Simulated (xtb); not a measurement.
# CH6FNSi (SMILES NC[SiH2]F): a chain of runs

Aim: a structure relaxation (GFN-FF), then vibrational wavenumbers of CH6FNSi. 

The calculation is run with xtb 6.7.1.

6 further runs of the same task are left out: 6 set aside as unsound or not needed.

## 1. Starting point

CH6FNSi: 10 atoms, total charge 0, spin state singlet. As SMILES, `NC[SiH2]F`. The shape comes from a force field and isn't a relaxed structure. This is one conformer, not always the lowest. The run starts from this shape.

Bond lengths: N1–C2 1.440 Å, C2–Si3 1.863 Å, Si3–F4 1.571 Å, N1–H5 1.072 Å, N1–H6 1.072 Å, C2–H7 1.097 Å, C2–H8 1.057 Å, Si3–H9 1.448 Å, Si3–H10 1.535 Å. Some angles: N1–C2–Si3 112.1°, C2–Si3–F4 111.2°, N1–C2–H7 107.2°, N1–C2–H8 110.5°, Si3–C2–H7 108.4°, Si3–C2–H8 108.1°, C2–N1–H5 109.3°, C2–N1–H6 109.5°, C2–Si3–H9 110.8°, C2–Si3–H10 110.6°.

## 2. A geometry optimisation at GFN-FF (run 1)

The input, mol.xyz:

```xyz
10
start
N     -0.248000     1.370400     0.574700
C     -0.517400    -0.036500     0.425200
Si     0.772100    -0.891200    -0.612900
F      0.444700    -2.417900    -0.782600
H     -0.436000     1.867900    -0.355900
H     -1.009500     1.818300     1.181400
H     -0.502200    -0.478000     1.429600
H     -1.458900    -0.186200    -0.030600
H      0.897300    -0.253200    -1.906200
H      2.141000    -0.844700     0.080300
```

Run with:

```console
xtb --gff --cma -c 0 -o vtight --parallel 1 -- mol.xyz > mol.out 2> xtb.err
```

What it wrote:

```text
* xtb version 6.7.1
[...]
   *** GEOMETRY OPTIMIZATION CONVERGED AFTER 15 ITERATIONS ***
[...]
         ::                     SUMMARY                     ::
         :::::::::::::::::::::::::::::::::::::::::::::::::::::
         :: total energy              -1.209863267583 Eh    ::
         :: gradient norm              0.000077507546 Eh/a0 ::
         ::.................................................::
         :: bond energy               -1.235075650264 Eh    ::
         :: angle energy               0.016651323595 Eh    ::
         :: torsion energy             0.000242136001 Eh    ::
         :: repulsion energy           0.061999500225 Eh    ::
         :: electrostat energy        -0.050353219881 Eh    ::
         :: dispersion energy         -0.003685501837 Eh    ::
         :: HB energy                 -0.000000005669 Eh    ::
         :: XB energy                  0.000000000000 Eh    ::
         :: bonded atm energy          0.000358150248 Eh    ::
         :: external energy            0.000000000000 Eh    ::
         :: add. restraining           0.000000000000 Eh    ::
         :: total charge               0.000000000000 e     ::
[...]
molecular dipole:
                 x           y           z       tot (Debye)
 q only:       -1.072      -0.229       0.131       2.807
           -------------------------------------------------
          |                Geometry Summary                 |
[...]
          | TOTAL ENERGY               -1.209863267583 Eh   |
          | GRADIENT NORM               0.000077507546 Eh/α |
           -------------------------------------------------
########################################################################
[WARNING] Runtime exception occurred
-1- gfnff_setup: Could not read topology file.
########################################################################
[...]
```

Standard error:

```text
normal termination of xtb
```

It also wrote xtbopt.xyz:

```text
10
 energy: -1.209863267583 gnorm: 0.000077507546 xtb: 6.7.1
N           -1.22915648474505       -0.05393928348498       -0.12602790013554
C            0.01461489471239        0.68326322681194       -0.11545278287836
Si           1.51766076587048       -0.45530001210999       -0.09624685723780
F            2.87831547483359        0.38005067961705        0.07815029762417
H           -1.29642520870740       -0.65534739192573        0.68610942012507
H           -2.03185706287388        0.56494673036597       -0.11345386247122
H            0.09284503250331        1.30156698197930       -1.01063616927909
H            0.08391379051760        1.34389089758193        0.75115953790947
H            1.45812307829600       -1.40834085853810        1.01658778136918
H            1.63926613212009       -1.22546410518510       -1.33938496746192
```

Run time: 0.026 s. Hardware: 1 thread of Intel Xeon Platinum 8559C (Emerald Rapids), shared host.

The path in brief:

```
step  energy from the first frame kept (eV)
   0                                 0.0000
   1                                -0.1918
   2                                -0.2389
   3                                -0.2463
   4                                -0.2506
   5                                -0.2510
   6                                -0.2514
   7                                -0.2515
   8                                -0.2517
   9                                -0.2518
  10                                -0.2518
  11                                -0.2518
  12                                -0.2518
  13                                -0.2518
  14                                -0.2518
```

After the run. Bond lengths: N1–C2 1.446 Å, C2–Si3 1.886 Å, Si3–F4 1.606 Å, N1–H5 1.013 Å, N1–H6 1.014 Å, C2–H7 1.091 Å, C2–H8 1.092 Å, Si3–H9 1.466 Å, Si3–H10 1.467 Å. Some angles: N1–C2–Si3 112.2°, C2–Si3–F4 111.2°, N1–C2–H7 110.2°, N1–C2–H8 111.6°, Si3–C2–H7 107.1°, Si3–C2–H8 107.9°, C2–N1–H5 110.7°, C2–N1–H6 111.7°, C2–Si3–H9 111.6°, C2–Si3–H10 112.0°.

## 3. The harmonic vibrations at GFN-FF (run 2)

The input, input.xyz:

```xyz
10
start
N     -1.22916    -0.05394    -0.12603
C      0.01462     0.68326    -0.11545
Si     1.51766    -0.45530    -0.09625
F      2.87832     0.38005     0.07815
H     -1.29642    -0.65535     0.68611
H     -2.03186     0.56495    -0.11345
H      0.09284     1.30157    -1.01064
H      0.08391     1.34389     0.75116
H      1.45812    -1.40834     1.01659
H      1.63927    -1.22546    -1.33938
```

Run with:

```console
xtb input.xyz --gfnff --cma --hess -c 0 | tee xtb.out
```

What it wrote (excerpt; [...] marks lines left out):

```text
* xtb version 6.7.1
[...]
         ::                     SUMMARY                     ::
         :::::::::::::::::::::::::::::::::::::::::::::::::::::
         :: total energy              -1.209857858824 Eh    ::
         :: gradient norm              0.000751652569 Eh/a0 ::
         ::.................................................::
         :: bond energy               -1.235074628250 Eh    ::
         :: angle energy               0.016651232244 Eh    ::
         :: torsion energy             0.000247531738 Eh    ::
         :: repulsion energy           0.061998401317 Eh    ::
         :: electrostat energy        -0.050353038249 Eh    ::
         :: dispersion energy         -0.003685500555 Eh    ::
         :: HB energy                 -0.000000005670 Eh    ::
         :: XB energy                  0.000000000000 Eh    ::
         :: bonded atm energy          0.000358148602 Eh    ::
         :: external energy            0.000000000000 Eh    ::
         :: add. restraining           0.000000000000 Eh    ::
         :: total charge              -0.000000000000 e     ::
[...]
molecular dipole:
                 x           y           z       tot (Debye)
 q only:        1.070      -0.233      -0.141       2.807
           -------------------------------------------------
          |               Frequency Printout                |
[...]
 projected vibrational frequencies (cm⁻¹)
eigval :       -0.00    -0.00     0.00     0.00     0.00     0.00
eigval :       29.60   168.04   222.17   243.82   327.67   505.77
eigval :      603.11   625.55   648.37   674.18   819.00   870.87
eigval :      887.39  1012.31  1067.26  1130.31  1380.24  1485.77
eigval :     2135.52  2144.07  2974.74  3015.18  3343.06  3421.53
 reduced masses (amu)
   1: 13.11   2: 19.25   3: 16.23   4: 13.24   5: 18.75   6: 17.10   7: 12.77   8: 18.27
   9:  2.57  10: 13.19  11:  6.64  12:  3.47  13:  3.26  14:  6.76  15:  1.88  16:  8.82
[...]
          | TOTAL ENERGY               -1.209857858824 Eh   |
          | TOTAL ENTHALPY             -1.132452645171 Eh   |
          | TOTAL FREE ENERGY          -1.169740606599 Eh   |
          | GRADIENT NORM               0.000751652569 Eh/α |
[...]
[WARNING] Runtime exception occurred
-1- gfnff_setup: Could not read topology file.
########################################################################
[...]
```

Standard error:

```text
normal termination of xtb
```

It also wrote vibspectrum:

```text
$vibrational spectrum
#  mode     symmetry     wave number   IR intensity    selection rules
#                         cm**(-1)      (km*mol⁻¹)        IR
     1                      -0.00         0.00000          -
     2                      -0.00         0.00000          -
     3                       0.00         0.00000          -
     4                       0.00         0.00000          -
     5                       0.00         0.00000          -
     6                       0.00         0.00000          -
     7        a             29.60         5.26804         YES
     8        a            168.04         4.28222         YES
     9        a            222.17         8.48207         YES
    10        a            243.82         1.04260         YES
    11        a            327.67         0.35350         YES
    12        a            505.77         0.54570         YES
    13        a            603.11         1.61813         YES
    14        a            625.55         0.68257         YES
    15        a            648.37         0.92929         YES
    16        a            674.18         1.24666         YES
    17        a            819.00        35.13654         YES
    18        a            870.87         6.18035         YES
    19        a            887.39        12.02763         YES
    20        a           1012.31         3.37015         YES
    21        a           1067.26         0.19871         YES
    22        a           1130.31         0.86868         YES
    23        a           1380.24         1.34989         YES
    24        a           1485.77         9.90194         YES
    25        a           2135.52        10.16801         YES
    26        a           2144.07        12.04286         YES
    27        a           2974.74         0.93880         YES
    28        a           3015.18         1.15568         YES
    29        a           3343.06        17.11199         YES
    30        a           3421.53         2.43736         YES
$end
```

Wall time 0.026 s (1 thread of Intel Xeon Platinum 8559C (Emerald Rapids), shared host).

## 4. Outcome

| quantity | value |
| --- | --- |
| run 1, GFN-FF: steric energy (arbitrary zero) | -1.20986 Eh |
| run 1, GFN-FF: dipole moment (from atomic charges) | 2.81 D |
| run 1, GFN-FF: dispersion energy | -9.68 kJ/mol |
| run 2, GFN-FF: lowest harmonic wavenumber | 30 cm⁻¹ |
| run 2, GFN-FF: highest harmonic wavenumber | 3422 cm⁻¹ |
| run 2, GFN-FF: zero-point energy | 183.2 kJ/mol |

The optimisation (run 1, GFN-FF) took 15 steps and changed the energy by -0.252 eV. All 24 modes (run 2, GFN-FF) are real, though the softest (30 cm⁻¹) is within numerical noise.
